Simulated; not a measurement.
# CH3FInNS: the cost of one run

Computed with an electronic-structure code, Gaussian basis. Level: revPBE/def2-SVP with D4 dispersion.

## (1) The geometry

An earlier PBE0-D4 in a triple-zeta def2 set relaxation fixed the geometry. In takes the def2 core potential; no spin-orbit term is included.

SMILES `C=[N][In]([F])[SH]`, 8 atoms, charge 0, spin multiplicity 1.

Atoms are counted from 1 here; the program's logs count them from 0.

Bond lengths: C1–N2 1.263 Å, C1–H6 1.100 Å, C1–H7 1.099 Å, N2–In3 2.063 Å, In3–F4 1.962 Å, In3–S5 2.354 Å, S5–H8 1.345 Å. Angles: N2–C1–H6 118.5°, N2–C1–H7 126.4°, H6–C1–H7 115.2°, C1–N2–In3 115.7°, N2–In3–F4 111.3°, N2–In3–S5 133.9°, F4–In3–S5 114.8°, In3–S5–H8 92.6°.

## (2) The run

File in.yaml:

```yaml
crystal:
  periodic: [false, false, false]
  atoms:
    - {symbol: C, position_ang: [-1.787000, -0.106494, 0.660146]}
    - {symbol: N, position_ang: [-1.081448, -0.164710, -0.385329]}
    - {symbol: In, position_ang: [0.947848, 0.087617, -0.109336]}
    - {symbol: F, position_ang: [1.378149, 0.376755, 1.782904]}
    - {symbol: S, position_ang: [2.803446, 0.099829, -1.557253]}
    - {symbol: H, position_ang: [-2.875018, -0.234977, 0.565794]}
    - {symbol: H, position_ang: [-1.423348, 0.063249, 1.683272]}
    - {symbol: H, position_ang: [2.037372, -0.121269, -2.640208]}
basis:
  gaussian: {orbitals: def2-SVP}
hamiltonian: {xc: {name: revPBE}, dispersion: d4}
md: {timestep: 1 fs, n_steps: 50, ensemble: nvt_langevin, temperature: 1500, initial_velocities: maxwell_boltzmann, friction: 0.01, seed: 510}
```

The run is started by

```console
> dft run in.yaml --threads 4 --pin off --events-out ev --progress --plain --max-ram 10444MiB
```

**Question.** How long does this run take on 4 threads of Arm Neoverse V1, shared host, and how much memory does it need?

About 49 s, with a peak of 0.45 GiB.
